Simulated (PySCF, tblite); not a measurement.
# C₇H₁₁BS: geometry, infrared bands and NMR shifts

Aim: predict the infrared bands and NMR shifts of C₇H₁₁BS (`CB(C)c1ccc(C)s1`).

Computed with tblite 0.8.0 and PySCF 2.14.0, with density-fitted response routines of our own, on a single molecule in the gas phase. Atoms are numbered from 0 throughout.

## Step 1: The starting structure

20 atoms, charge 0, multiplicity 1; geometry from: force field or distance geometry start.

Bonds of the start (Å): C0–B1 1.57, B1–C2 1.58, B1–C3 1.56, C3–C4 1.34, C4–C5 1.33, C5–C6 1.37, C6–C7 1.49, C6–S8 1.77, S8–C3 1.82, C0–H9 1.14, C0–H10 1.10, C0–H11 1.12, C2–H12 1.13, C2–H13 1.11, C2–H14 1.12, C4–H15 1.12, C5–H16 1.12, C7–H17 1.10, C7–H18 1.11, C7–H19 1.13.

## Step 2: Geometry optimisation with GFN2-xTB

What the job is given:

```
{"job": {"kind": "relax", "xc": "GFN2-xTB", "basis": "xTB"}, "charge": 0, "multiplicity": 1}
C     -2.720900    -1.180000    -0.303200
B     -1.843500     0.008500     0.222800
C     -2.485000     1.449100     0.244500
C     -0.289800    -0.025900     0.077100
C      0.435600    -0.873800    -0.672000
C      1.765600    -0.759700    -0.685300
C      2.339600     0.207600     0.088400
C      3.797000     0.499800     0.235000
S      0.974100     1.005800     0.877300
H     -3.783100    -1.072500     0.103900
H     -2.370900    -2.187500    -0.039300
H     -2.826900    -1.045400    -1.411300
H     -3.180000     1.493900    -0.643400
H     -3.015100     1.694700     1.183500
H     -1.713800     2.230100     0.039600
H     -0.085900    -1.651300    -1.290300
H      2.424100    -1.425600    -1.295800
H      3.999900     0.896700     1.244400
H      4.177300     1.198300    -0.539900
H      4.396500    -0.452200     0.151100
```

Command:

```console
> OMP_NUM_THREADS=1 python probes_run.py task.json out
```

The driver reads the jobs from task.json and runs them one after another.

Standard output:

```text
step      E/eV     max force
  0    -680.93773    4.633
  1    -681.27365    2.018
  2    -681.38524    0.746
  3    -681.46794    0.735
  4    -681.50795    0.664
  5    -681.54057    0.366
  6    -681.55785    0.306
  7    -681.58409    0.366
  8    -681.60785    0.432
  9    -681.62621    0.292
 10    -681.63889    0.282
 11    -681.65154    0.316
 12    -681.66539    0.348
 13    -681.67675    0.267
 14    -681.68349    0.242
 15    -681.68849    0.177
 16    -681.69410    0.213
 17    -681.69991    0.208
 18    -681.70505    0.186
 19    -681.70942    0.160
 20    -681.71371    0.155
 21    -681.71868    0.211
 22    -681.72427    0.219
 23    -681.72949    0.163
 24    -681.73381    0.147
 25    -681.73717    0.133
 26    -681.73982    0.113
 27    -681.74256    0.116
 28    -681.74589    0.140
 29    -681.74966    0.188
 30    -681.75319    0.172
 31    -681.75594    0.118
 32    -681.75809    0.103
 33    -681.76028    0.115
 34    -681.76279    0.143
 35    -681.76514    0.133
 36    -681.76687    0.095
 37    -681.76812    0.084
 38    -681.76904    0.071
 39    -681.76968    0.067
 40    -681.77016    0.054
 41    -681.77062    0.056
 42    -681.77122    0.068
 43    -681.77197    0.073
 44    -681.77274    0.067
 45    -681.77335    0.054
 46    -681.77383    0.059
 47    -681.77428    0.046
 48    -681.77474    0.050
 49    -681.77518    0.054
 50    -681.77555    0.045
 51    -681.77588    0.046
 52    -681.77621    0.042
 53    -681.77654    0.045
 54    -681.77687    0.042
 55    -681.77725    0.054
 56    -681.77778    0.058
 57    -681.77848    0.075
 58    -681.77917    0.080
 59    -681.77982    0.067
 60    -681.78050    0.078
 61    -681.78140    0.087
 62    -681.78246    0.085
 63    -681.78344    0.075
 64    -681.78426    0.065
 65    -681.78517    0.075
 66    -681.78646    0.081
 67    -681.78797    0.099
 68    -681.78916    0.092
 69    -681.78989    0.058
 70    -681.79048    0.070
 71    -681.79114    0.064
 72    -681.79237    0.058
 73    -681.79304    0.056
 74    -681.79385    0.059
 75    -681.79451    0.049
 76    -681.79515    0.039
 77    -681.79566    0.042
 78    -681.79609    0.045
 79    -681.79647    0.044
 80    -681.79680    0.042
 81    -681.79714    0.032
 82    -681.79734    0.030
 83    -681.79752    0.040
 84    -681.79767    0.039
 85    -681.79781    0.029
 86    -681.79792    0.023
 87    -681.79802    0.022
 88    -681.79811    0.017
 89    -681.79818    0.014
 90    -681.79821    0.012
 91    -681.79823    0.011
 92    -681.79826    0.011
 93    -681.79828    0.012
 94    -681.79831    0.011
 95    -681.79833    0.010
```

Hardware: 1 thread of Intel Xeon at 2.50GHz, shared host.

Step by step: (not every step is listed)

```csv
step,energy from step 0 (eV),largest force (eV/Å)
0,0.0000,4.6334
1,-0.3359,2.0178
2,-0.4475,0.7455
3,-0.5302,0.7345
4,-0.5702,0.6645
5,-0.6028,0.3657
6,-0.6201,0.3063
7,-0.6464,0.3664
8,-0.6701,0.4320
16,-0.7564,0.2135
24,-0.7961,0.1468
32,-0.8204,0.1033
40,-0.8324,0.0544
48,-0.8370,0.0498
56,-0.8401,0.0581
64,-0.8465,0.0647
72,-0.8546,0.0580
80,-0.8591,0.0417
88,-0.8604,0.0168
90,-0.8605,0.0121
91,-0.8605,0.0106
92,-0.8605,0.0114
93,-0.8605,0.0124
94,-0.8606,0.0109
95,-0.8606,0.0099
```

Distances of close pairs at the start and the end, largest changes first:

```
  bond  before (Å)  after (Å)  change (Å)
 C4–C5       1.335      1.404      +0.069
 C3–S8       1.817      1.753      -0.064
 C0–H9       1.143      1.087      -0.055
C4–H15       1.122      1.076      -0.046
 C6–S8       1.768      1.725      -0.043
C5–H16       1.118      1.077      -0.041
C7–H19       1.128      1.087      -0.041
C2–H12       1.128      1.089      -0.040
```

The final coordinates are the input of the step that follows.

## Step 3: Harmonic vibrations with GFN2-xTB

What the job is given:

```
{"job": {"kind": "ir", "xc": "GFN2-xTB", "basis": "xTB"}, "charge": 0, "multiplicity": 1}
C     -2.744625    -1.033260    -0.548606
B     -1.761423     0.117423    -0.087055
C     -2.344371     1.486417     0.439064
C     -0.245899    -0.105644    -0.155657
C      0.459564    -1.210386    -0.571864
C      1.855437    -1.074200    -0.510070
C      2.252961     0.145499    -0.041934
C      3.637608     0.651054     0.151007
S      0.891832     1.138239     0.326515
H     -3.776129    -0.853085    -0.256154
H     -2.456283    -2.010866    -0.167850
H     -2.731089    -1.113876    -1.635618
H     -3.142597     1.860518    -0.199882
H     -2.793813     1.338329     1.421476
H     -1.598787     2.271850     0.543227
H     -0.027581    -2.105224    -0.918578
H      2.547514    -1.845800    -0.800829
H      3.785611     0.986992     1.176773
H      3.829064     1.499683    -0.506033
H      4.357859    -0.132984    -0.070663
```

Standard output:

```text
mode    cm-1     km/mol
  1      37.2      0.19
  2      46.9      0.07
  3      53.7      0.63
  4      77.0      3.16
  5      95.7      0.25
  6     130.1      0.18
  7     240.3      0.32
  8     253.0      0.39
  9     282.9      0.52
 10     360.0      0.25
 11     367.5      0.40
 12     443.4      2.03
 13     465.5      2.44
 14     546.5      0.54
 15     604.9      1.37
 16     708.0      4.19
 17     716.6      6.85
 18     728.1      3.11
 19     807.4     12.83
 20     811.2     11.60
 21     853.8      0.04
 22     861.5     15.88
 23     873.7    116.65
 24     949.5      5.93
 25     996.2      5.97
 26    1028.4      6.12
 27    1075.7     38.32
 28    1139.2    101.05
 29    1171.6     61.91
 30    1176.9     11.86
 31    1228.0    218.38
 32    1342.7     26.33
 33    1385.0     35.25
 34    1391.1     22.47
 35    1401.0      5.96
 36    1454.0    223.05
 37    1467.1      8.05
 38    1477.3     29.98
 39    1485.8      0.15
 40    1492.5      1.17
 41    1493.4      1.96
 42    1502.3      0.48
 43    1560.8     11.99
 44    2996.7     16.23
 45    2997.2      8.49
 46    3001.7     44.13
 47    3014.8     13.71
 48    3020.9     21.14
 49    3026.5     41.25
 50    3031.3     29.57
 51    3039.5     32.20
 52    3039.7     33.52
 53    3111.6     22.15
 54    3123.4     37.91
```

Hardware: 1 thread of Intel Xeon at 2.50GHz, shared host.

The strongest bands and the atoms that carry them (share of the mass-weighted mode):

```
cm⁻¹  km/mol                               atoms
 874   116.7         B1 24 %, H12 16 %, H11 15 %
1076    38.3                  H16 46 %, H15 22 %
1139   101.0                    B1 61 %, C2 10 %
1172    61.9                    C6 35 %, B1 13 %
1228   218.4          B1 33 %, H16 23 %, C3 12 %
1454   223.1  C4 30 %, C3 25 %, C6 15 %, C5 13 %
3002    44.1                            H11 77 %
3026    41.2                            H10 78 %
```

## Step 4: Shielding tensors: PBE0/pcSseg-1

Same as in step 3 but for these lines:

```diff
@@ -1,2 +1,2 @@
-{"job": {"kind": "ir", "xc": "GFN2-xTB", "basis": "xTB"}, "charge": 0, "multiplicity": 1}
+{"job": {"kind": "nmr", "xc": "PBE0", "basis": "pcSseg-1"}, "charge": 0, "multiplicity": 1}
 C     -2.744625    -1.033260    -0.548606
```

Level: GIAO PBE0/pcSseg-1 NMR shielding, non-relativistic, gas phase.

Standard output:

```text
coarse grid: 17136 points
cycle   1  E = -695.7362670310  dE =  1.243e+00  |g| = 5.342e-01  |ddm| = 4.221e+00
cycle   2  E = -695.7035992290  dE =  3.267e-02  |g| = 6.359e-01  |ddm| = 1.150e+00
cycle   3  E = -695.8090733683  dE = -1.055e-01  |g| = 1.440e-01  |ddm| = 7.431e-01
cycle   4  E = -695.8146215193  dE = -5.548e-03  |g| = 3.665e-02  |ddm| = 1.817e-01
cycle   5  E = -695.8149051855  dE = -2.837e-04  |g| = 1.639e-02  |ddm| = 5.495e-02
cycle   6  E = -695.8149790400  dE = -7.385e-05  |g| = 4.547e-03  |ddm| = 2.662e-02
cycle   7  E = -695.8149841139  dE = -5.074e-06  |g| = 1.401e-03  |ddm| = 5.622e-03
final grid: 160504 points
cycle   8  E = -695.8677263420  dE = -3.767e-05  |g| = 1.061e-02  |ddm| = 3.775e-02
cycle   9  E = -695.8677074239  dE =  1.892e-05  |g| = 1.349e-02  |ddm| = 2.335e-02
cycle  10  E = -695.8677545873  dE = -4.716e-05  |g| = 1.580e-03  |ddm| = 1.568e-02
cycle  11  E = -695.8677553015  dE = -7.142e-07  |g| = 3.285e-04  |ddm| = 2.423e-03
cycle  12  E = -695.8677553249  dE = -2.349e-08  |g| = 1.400e-04  |ddm| = 4.022e-04
cycle  13  E = -695.8677553294  dE = -4.475e-09  |g| = 4.480e-05  |ddm| = 1.585e-04
cycle  14  E = -695.8677553299  dE = -4.704e-10  |g| = 1.907e-05  |ddm| = 6.477e-05
converged SCF energy = -695.8677553299

GIAO shielding tensors (ppm)
atom      isotropic    diamagn.    paramagn.     s11        s22        s33       span
  0 C      178.212     252.692     -74.480    162.589    182.185    189.863     27.274
  1 B       33.164     187.092    -153.928    -29.186      9.343    119.335    148.522
  2 C      172.724     254.138     -81.413    158.036    172.654    187.483     29.446
  3 C       27.911     260.077    -232.166    -44.883      9.133    119.483    164.366
  4 C       42.144     254.236    -212.092    -40.595     21.270    145.757    186.352
  5 C       54.675     254.318    -199.644    -22.498     53.659    132.863    155.361
  6 C       22.252     271.311    -249.059    -63.913      0.790    129.879    193.792
  7 C      167.796     242.811     -75.015    152.699    160.977    189.713     37.014
  8 S      233.738    1061.422    -827.684     69.696    261.490    370.029    300.333
  9 H       30.724      29.151       1.573     26.284     30.038     35.851      9.567
 10 H       30.463      31.845      -1.382     25.427     30.236     35.726     10.298
 11 H       30.819      30.434       0.385     26.587     29.449     36.421      9.834
 12 H       30.668      29.524       1.144     26.485     29.452     36.066      9.581
 13 H       30.794      30.088       0.706     26.893     29.125     36.365      9.471
 14 H       30.409      33.309      -2.900     24.363     31.375     35.490     11.127
 15 H       23.980      34.262     -10.282     20.502     24.243     27.193      6.691
 16 H       24.637      33.673      -9.035     21.615     24.793     27.505      5.890
 17 H       28.896      27.596       1.300     23.603     27.899     35.185     11.582
 18 H       28.877      27.192       1.685     23.872     27.472     35.288     11.416
 19 H       29.097      27.399       1.698     23.899     28.109     35.284     11.385
```

Run time: 2.2 min. Hardware: 1 thread of Intel Xeon at 2.50GHz, shared host; peak memory 1 GiB.

Shifts follow as δ = σ(reference) − σ, with reference shieldings (ppm) from runs at the same level and on the same kind of geometry: 1H TMS 31.72, 13C TMS 186.9, 11B BF3·OEt2 100.1, 33S CS2 504. The references are single molecules in the gas phase. Atoms listed in one row are averaged.

| atoms | environment | σ (ppm) | δ (ppm) | δ scaled to CDCl3 |
| --- | --- | --- | --- | --- |
| C6 | substituted aromatic carbon next to the ring sulfur | 22.3 | 164.7 | 154.4 |
| C3 | substituted aromatic carbon next to the ring sulfur | 27.9 | 159.0 | 148.9 |
| C4 | aromatic CH | 42.1 | 144.8 | 139.4 |
| C5 | aromatic CH | 54.7 | 132.3 | 127.2 |
| C7 | methyl carbon on an aromatic ring | 167.8 | 19.1 | 16.8 |
| C0, C2 | methyl carbon bonded to B | 175.5 | 11.5 | 9.3 |
| H15 | hydrogen on an aromatic CH | 23.98 | 7.74 | 7.40 |
| H16 | hydrogen on an aromatic CH | 24.64 | 7.08 | 6.78 |
| H17, H18, H19 | hydrogen on a methyl carbon on an aromatic ring | 28.96 | 2.76 | 2.71 |
| H9, H10, H11, H12, H13, H14 | hydrogen on a methyl carbon bonded to B | 30.65 | 1.07 | 1.11 |
| B1 | boron bonded to 3 C | 33.2 | 66.9 | – |
| S8 | aromatic ring sulfur | 234 | 270 | – |

The scaled column applies a straight-line fit of computed shieldings to shifts measured in CDCl3, with any fitted terms for Cl, Br or S neighbours (root-mean-square error 0.16 ppm for H, 1.9 ppm for C).

The run also stored atomic charges by several schemes (e):

```csv
atoms,Mulliken,IAO,Hirshfeld,ESP fit
"C0, C2",-0.53,-0.57,-0.20,-0.76
B1,0.60,0.28,0.17,0.83
C3,-0.51,-0.27,-0.11,-0.47
C4,-0.04,-0.14,-0.05,0.00
C5,0.03,-0.20,-0.08,-0.41
C6,-0.51,-0.11,-0.01,0.31
C7,-0.11,-0.43,-0.12,-0.50
S8,0.28,0.31,0.11,-0.04
```

Mayer bond orders: C0–B1 1.04, B1–C2 1.03, B1–C3 0.93, C3–C4 1.55, C4–C5 1.32, C5–C6 1.50, C6–C7 1.04, C6–S8 1.21, S8–C3 1.12.

Ring of atoms C3, C4, C5, C6, S8: NICS(0) -10.1, NICS(1) -10.4, NICS(1)zz -23.7 ppm (means of both faces).

## Step 5: What came out

| quantity | value |
| --- | --- |
| strongest single infrared mode (GFN2-xTB) | 1454 cm⁻¹, 223 km/mol |
| zero-point energy (GFN2-xTB) | 100.1 kcal/mol |
| 13C shifts against TMS (PBE0/pcSseg-1, means over atoms taken as alike) | 164.7, 159.0, 144.8, 132.3, 19.1, 11.5 ppm |
| 1H shifts against TMS (PBE0/pcSseg-1, means over atoms taken as alike) | 7.74, 7.08, 2.76, 1.07 ppm |
| 11B shifts against BF3·OEt2 (PBE0/pcSseg-1) | 66.9 ppm |
| 33S shifts against CS2 (PBE0/pcSseg-1) | 270 ppm |

What this shows: Relaxing lowered the energy by 0.861 eV in 95 steps; the close pair that moved most is C4–C5, from 1.335 to 1.404 Å. All 54 modes are real, so the xTB geometry is a minimum. The strongest single mode, at 1454 cm⁻¹, is carried by C4, C3, C6, C5. Unscaled tight-binding wavenumbers are off by several per cent, some by more. Its intensities can rank the bands wrongly. At PBE0/pcSseg-1: Shielding is most anisotropic at S8 (span 300 ppm, paramagnetic term -828 ppm). NICS(1)zz of -24 ppm above the planar ring from C3 marks a diatropic (aromatic) ring current.
